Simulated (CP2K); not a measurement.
**CH6AlFSi (SMILES C[SiH2][AlH][F]) at PBE/DZVP-MOLOPT-SR-GTH (core potential)**

Aim: the vertical singlet–triplet gap of CH6AlFSi at PBE/DZVP-MOLOPT-SR-GTH (core potential), from 2 runs. 

The calculation is run with CP2K 2026.2.

1 further run of the same task is left out (set aside as unsound or not needed).

### Step 1. The molecule

CH6AlFSi has 10 atoms, charge 0, and is taken as a singlet. As SMILES, `C[SiH2][AlH][F]`. The coordinates come from a PBE0-D4/def2-TZVP relaxation. This is one conformer, not always the lowest.

Bond lengths: C1–Si2 1.882 Å, Si2–Al3 2.453 Å, Al3–F4 1.655 Å, C1–H5 1.092 Å, C1–H6 1.092 Å, C1–H7 1.092 Å, Si2–H8 1.493 Å, Si2–H9 1.493 Å, Al3–H10 1.586 Å. Some angles: C1–Si2–Al3 113.1°, Si2–Al3–F4 117.3°, C1–Si2–H8 109.7°, C1–Si2–H9 109.6°, Al3–Si2–H8 109.0°, Al3–Si2–H9 108.9°, Si2–C1–H5 110.6°, Si2–C1–H6 111.0°, Si2–C1–H7 111.0°, Si2–Al3–H10 127.4°.

### Step 2. A single-point energy at PBE/DZVP-MOLOPT-SR-GTH (core potential)

File calc.inp:

```
&GLOBAL
 PROJECT_NAME calc
 RUN_TYPE ENERGY
 PRINT_LEVEL MEDIUM
&END GLOBAL

&FORCE_EVAL
 METHOD QS
 &DFT
  BASIS_SET_FILE_NAME BASIS_MOLOPT
  POTENTIAL_FILE_NAME GTH_POTENTIALS
  CHARGE 0
  MULTIPLICITY 1
  # Quickstep
  &QS
   METHOD GPW
   EPS_DEFAULT 1.0E-10
  &END QS
  # plane-wave cutoff in Ry
  &MGRID
   CUTOFF 400
   REL_CUTOFF 50
   NGRIDS 4
  &END MGRID
  # no periodic images
  &POISSON
   PERIODIC NONE
   POISSON_SOLVER MULTIPOLE
  &END POISSON
  # self-consistent field
  &SCF
   SCF_GUESS ATOMIC
   EPS_SCF 1.0E-06
   MAX_SCF 40
   &OT ON
    MINIMIZER CG
    PRECONDITIONER FULL_ALL
   &END OT
   &OUTER_SCF
    EPS_SCF 1.0E-06
    MAX_SCF 5
   &END OUTER_SCF
  &END SCF
  # functional
  &XC
   &XC_FUNCTIONAL PBE
   &END XC_FUNCTIONAL
  &END XC
  &PRINT
   &MOMENTS
    PERIODIC F
    REFERENCE COM
    MAX_MOMENT 1
   &END MOMENTS
   &MO_CUBES
    NLUMO 5
    NHOMO -1
    WRITE_CUBE F
   &END MO_CUBES
   &HIRSHFELD OFF
   &END HIRSHFELD
  &END PRINT
 &END DFT
 &SUBSYS
  # vacuum box
  &CELL
   ABC [angstrom] 10.3 12.8 10.6
   PERIODIC NONE
  &END CELL
  &COORD
   C      5.668100     8.331850     4.547500
   Si     4.971500     6.995450     5.675300
   Al     5.779300     4.747850     5.115700
   F      5.187500     3.485350     6.007300
   H      5.287800     9.314650     4.834400
   H      5.388900     8.150550     3.507300
   H      6.758600     8.360850     4.601900
   H      3.480100     7.007750     5.606800
   H      5.329600     7.300150     7.092700
   H      6.819900     4.351850     3.986200
  &END COORD
  &KIND C
   BASIS_SET DZVP-MOLOPT-SR-GTH-q4
   POTENTIAL GTH-PBE-q4
  &END KIND
  &KIND Si
   BASIS_SET DZVP-MOLOPT-SR-GTH-q4
   POTENTIAL GTH-PBE-q4
  &END KIND
  &KIND Al
   BASIS_SET DZVP-MOLOPT-SR-GTH-q3
   POTENTIAL GTH-PBE-q3
  &END KIND
  &KIND F
   BASIS_SET DZVP-MOLOPT-SR-GTH-q7
   POTENTIAL GTH-PBE-q7
  &END KIND
  &KIND H
   BASIS_SET DZVP-MOLOPT-SR-GTH-q1
   POTENTIAL GTH-PBE-q1
  &END KIND
 &END SUBSYS
&END FORCE_EVAL
```

Started as:

```console
$ OMP_NUM_THREADS=1 cp2k.psmp calc.inp > calc.out
```

The log of the run:

```text
CP2K| version string:                                       CP2K version 2026.2
 CP2K| Input file name                                                  calc.inp

 GLOBAL| Basis set file name                                        BASIS_MOLOPT
 GLOBAL| Potential file name                                      GTH_POTENTIALS
 GLOBAL| Coordinate file name                                      __STD_INPUT__
 GLOBAL| Method name                                                        CP2K
 GLOBAL| Project name                                                       calc
 GLOBAL| Run type                                                         ENERGY
 GLOBAL| FFT library                                                       FFTW3
 GLOBAL| Diagonalization library                                       ScaLAPACK
 GLOBAL| Global print level                                               MEDIUM
 GLOBAL| Total number of message passing processes                             1
 GLOBAL| Number of threads for this process                                    1
 GLOBAL| CPU model name                     Intel(R) Xeon(R) Processor @ 2.50GHz

 CELL| Volume [angstrom^3]:                                          1397.504000
 CELL| Vector a [angstrom]:      10.300     0.000     0.000   |a| =    10.300000
 CELL| Vector b [angstrom]:       0.000    12.800     0.000   |b| =    12.800000
 CELL| Vector c [angstrom]:       0.000     0.000    10.600   |c| =    10.600000
 CELL| Angle (b,c), alpha [degree]:                                    90.000000
 CELL| Angle (a,c), beta  [degree]:                                    90.000000
 CELL| Angle (a,b), gamma [degree]:                                    90.000000
 CELL| Numerically orthorhombic:                                             YES
 CELL| Periodicity                                                          NONE

 GENERATE|  Preliminary Number of Bonds generated:                             0
 GENERATE|  Achieved consistency in connectivity generation.

 PW_GRID| Information for grid number                                          1
 PW_GRID| Cutoff [a.u.]                                                     19.4
 PW_GRID| spherical cutoff:                                                   NO
 PW_GRID|   Bounds   1              0      49                Points:          50
 PW_GRID|   Bounds   2              0      49                Points:          50
 PW_GRID|   Bounds   3              0      49                Points:          50
 PW_GRID| Volume element (a.u.^3)  0.7545E-01     Volume (a.u.^3)      9430.8246
 PW_GRID| Grid span                                                    HALFSPACE

 DFT| Spin restricted Kohn-Sham (RKS) calculation                            RKS
 DFT| Multiplicity                                                             1
 DFT| Number of spin states                                                    1
 DFT| Charge                                                                   0
 DFT| Self-interaction correction (SIC)                                       NO
 DFT| Cutoffs: density                                              1.000000E-10
 DFT|          gradient                                             1.000000E-10
 DFT|          tau                                                  1.000000E-10
 DFT|          cutoff_smoothing_range                               0.000000E+00
 DFT| XC density smoothing                                                  NONE
 DFT| XC derivatives                                                          PW

 FUNCTIONAL| PBE:

 QS| Method:                                                                 GPW
 QS| Density plane wave grid type                        NON-SPHERICAL FULLSPACE
 QS| Number of grid levels:                                                    4
 QS| Density cutoff [a.u.]:                                                200.0
 QS| Multi grid cutoff [a.u.]: 1) grid level                               200.0
 QS|                           2) grid level                                66.7
 QS|                           3) grid level                                22.2
 QS|                           4) grid level                                 7.4
 QS| Grid level progression factor:                                          3.0
 QS| Relative density cutoff [a.u.]:                                        25.0
 QS| Interaction thresholds: eps_pgf_orb:                                1.0E-05
 QS|                         eps_filter_matrix:                          0.0E+00
 QS|                         eps_core_charge:                            1.0E-12
 QS|                         eps_rho_gspace:                             1.0E-10
 QS|                         eps_rho_rspace:                             1.0E-10
 QS|                         eps_gvg_rspace:                             1.0E-05
 QS|                         eps_ppl:                                    1.0E-02
 QS|                         eps_ppnl:                                   1.0E-07

 ATOMIC KIND INFORMATION

  1. Atomic kind: C                                     Number of atoms:       1

     Orbital Basis Set                                     DZVP-MOLOPT-SR-GTH-q4

       Number of orbital shell sets:                                           1
       Number of orbital shells:                                               5
       Number of primitive Cartesian functions:                                5
[... 177 lines left out ...]
  Step     Update method      Time    Convergence         Total energy    Change
[... 1 line left out ...]
  Decoupling Energy:                                               0.0007246272
[... 1 line left out ...]
  Decoupling Energy:                                               0.0014945082
[... 1 line left out ...]
  Decoupling Energy:                                               0.0030181294
[... 1 line left out ...]
  Decoupling Energy:                                               0.0002157077
[... 1 line left out ...]
  Decoupling Energy:                                               0.0000676615
[... 1 line left out ...]
  Decoupling Energy:                                               0.0003285990
[... 1 line left out ...]
  Decoupling Energy:                                               0.0003274322
[... 1 line left out ...]
  Decoupling Energy:                                               0.0001486501
[... 1 line left out ...]
  Decoupling Energy:                                               0.0000813308
[... 1 line left out ...]
  Decoupling Energy:                                               0.0000813553
[... 1 line left out ...]
  Decoupling Energy:                                               0.0000758388
[... 1 line left out ...]
  Decoupling Energy:                                               0.0000894204
[... 1 line left out ...]
  Decoupling Energy:                                               0.0000899853
[... 1 line left out ...]
  Decoupling Energy:                                               0.0001050197
[... 1 line left out ...]
  Decoupling Energy:                                               0.0001069380
[... 1 line left out ...]
  Decoupling Energy:                                               0.0001016938
[... 1 line left out ...]
  Decoupling Energy:                                               0.0001029550
[... 1 line left out ...]
  Decoupling Energy:                                               0.0001007360
[... 1 line left out ...]
  Decoupling Energy:                                               0.0001005196
[... 1 line left out ...]
  Decoupling Energy:                                               0.0001012044
[... 1 line left out ...]
  Decoupling Energy:                                               0.0001013081
[... 1 line left out ...]
  Decoupling Energy:                                               0.0001004605
[... 1 line left out ...]
  Decoupling Energy:                                               0.0001004789
[... 1 line left out ...]
  Decoupling Energy:                                               0.0001008044
[... 1 line left out ...]
  Decoupling Energy:                                               0.0001007772
    13 OT CG       0.99E-01    5.3     0.00003927       -39.4999547440 -4.09E-07
  Decoupling Energy:                                               0.0001007437
     - OT LS       0.91E-01    2.2                      -39.4999548126
  Decoupling Energy:                                               0.0001007462
    14 OT CG       0.91E-01    4.9     0.00002273       -39.4999548130 -6.91E-08
  Decoupling Energy:                                               0.0001007906
     - OT LS       0.99E-01    2.7                      -39.4999548381
  Decoupling Energy:                                               0.0001007945
    15 OT CG       0.99E-01    5.3     0.00001136       -39.4999548382 -2.52E-08
  Decoupling Energy:                                               0.0001008527
     - OT LS       0.95E-01    2.9                      -39.4999548442
  Decoupling Energy:                                               0.0001008501
    16 OT CG       0.95E-01    6.0     0.00000490       -39.4999548442 -6.01E-09
  Decoupling Energy:                                               0.0001008174
     - OT LS       0.11E+00    3.3                      -39.4999548455
  Decoupling Energy:                                               0.0001008138
    17 OT CG       0.11E+00    6.0     0.00000241       -39.4999548455 -1.24E-09
  Decoupling Energy:                                               0.0001008163
     - OT LS       0.11E+00    2.6                      -39.4999548458
  Decoupling Energy:                                               0.0001008164
    18 OT CG       0.11E+00    4.7     0.00000116       -39.4999548458 -3.09E-10
  Decoupling Energy:                                               0.0001008159
     - OT LS       0.93E-01    3.1                      -39.4999548458
  Decoupling Energy:                                               0.0001008160
    19 OT CG       0.93E-01    5.1     0.00000060       -39.4999548458 -6.21E-11

  *** SCF run converged in    19 steps ***

  Electronic density on regular grids:        -24.0000000495       -0.0000000495
  Core density on regular grids:               23.9999999976       -0.0000000024
  Total charge density on r-space grids:       -0.0000000519
  Total charge density g-space grids:          -0.0000000519

  Overlap energy of the core charge distribution:               0.00000090426363
  Self energy of the core charge distribution:               -102.01017266596300
  Core Hamiltonian energy:                                     28.70538408532233
  Hartree energy:                                              44.33365991998333
  Exchange-correlation energy:                                -10.52882708945582

  Total energy:                                               -39.49995484584952

  outer SCF iter =    1 RMS gradient =   0.60E-06 energy =        -39.4999548458
  outer SCF loop converged in   1 iterations or   37 steps

 !-----------------------------------------------------------------------------!
                     Mulliken Population Analysis

 #  Atom  Element  Kind  Atomic population                           Net charge
       1     C        1          4.400855                             -0.400855
       2     Si       2          4.059438                             -0.059438
       3     Al       3          2.557939                              0.442061
[... 6 lines of this table left out ...]
      10     H        5          0.932011                              0.067989
 # Total charge                             24.000000                 -0.000000

 !-----------------------------------------------------------------------------!

 ELECTRIC/MAGNETIC MOMENTS
  Reference Point [Bohr]             10.16457323     10.98879173     10.17512604
  Charges
    Electronic=    -24.00000000    Core=    24.00000000    Total=    -0.00000000
  Dipoles are based on the traditional operator.
  Dipole moment [Debye]
    X=  0.7012904E+00 Y=  0.1861641E+01 Z= -0.1169318E+01  Total=      2.3075574

  Eigenvalues of the occupied subspace spin            1
 ---------------------------------------------
      -1.03676945     -0.63892670     -0.46402887     -0.39732559
      -0.37203806     -0.36980368     -0.34207046     -0.34126240
      -0.31287499     -0.29725872     -0.29274433     -0.23181966
 Fermi Energy [eV] :   -6.308134

  Using OT eigensolver for additional unoccupied orbitals spin            1
  Lowest Eigenvalues of the unoccupied subspace spin            1
 -----------------------------------------------------
 OT| Eigensolver reached convergence in 197 iterations
      -0.08287065     -0.02919335     -0.00477462      0.05626816
       0.06461665

 HOMO - LUMO gap [eV] :    4.053109

 ENERGY| Total FORCE_EVAL ( QS ) energy [hartree]            -39.499954845849523

 MEMORY| Estimated peak process memory [MiB]                                1044

 -------------------------------------------------------------------------------
 ----                             MULTIGRID INFO                            ----
 -------------------------------------------------------------------------------
 count for grid        1:          18138          cutoff [a.u.]          200.00
 count for grid        2:          14552          cutoff [a.u.]           66.67
 count for grid        3:          10841          cutoff [a.u.]           22.22
 count for grid        4:           2013          cutoff [a.u.]            7.41
 total gridlevel count  :          45544

 -------------------------------------------------------------------------------
 -                                                                             -
 -                                T I M I N G                                  -
 -                                                                             -
 -------------------------------------------------------------------------------
 SUBROUTINE                       CALLS  ASD         SELF TIME        TOTAL TIME
                                MAXIMUM       AVERAGE  MAXIMUM  AVERAGE  MAXIMUM
 CP2K                                 1  1.0    0.113    0.113  147.777  147.777
 qs_energies                          1  2.0    0.000    0.000  145.903  145.903
 scf_env_do_scf                       1  3.0    0.000    0.000  141.987  141.987
 scf_env_do_scf_inner_loop           37  4.0    0.005    0.005  137.940  137.940
 qs_ks_update_qs_env                 38  5.0    0.001    0.001  113.773  113.773
 rebuild_ks_matrix                   37  6.0    0.000    0.000  113.767  113.767
 qs_ks_build_kohn_sham_matrix        37  7.0    0.011    0.011  113.767  113.767
 qs_vxc_create                       37  8.0    0.002    0.002   91.328   91.328
 fft_wrap_pw1pw2                    473 10.1    0.019    0.019   82.896   82.896
 fft_wrap_pw1pw2_200                302 11.7    4.600    4.600   80.346   80.346
 xc_rho_set_and_dset_create          37 10.0    0.826    0.826   63.691   63.691
 xc_vxc_pw_create                    19  9.0    0.649    0.649   61.251   61.251
 xc_pw_derive                       168 11.0    0.006    0.006   49.324   49.324
 fft3d_s                            474 12.0   34.607   34.607   34.640   34.640
 xc_functional_eval                  37 11.0    0.001    0.001   33.745   33.745
 -------------------------------------------------------------------------------

 -------------------------------------------------------------------------------
```

Wall time 2.5 min (1 thread of Intel Xeon at 2.50GHz (Skylake/Cascade Lake), shared host); peak memory 1.1 GiB.

[end of part 1 of 2]
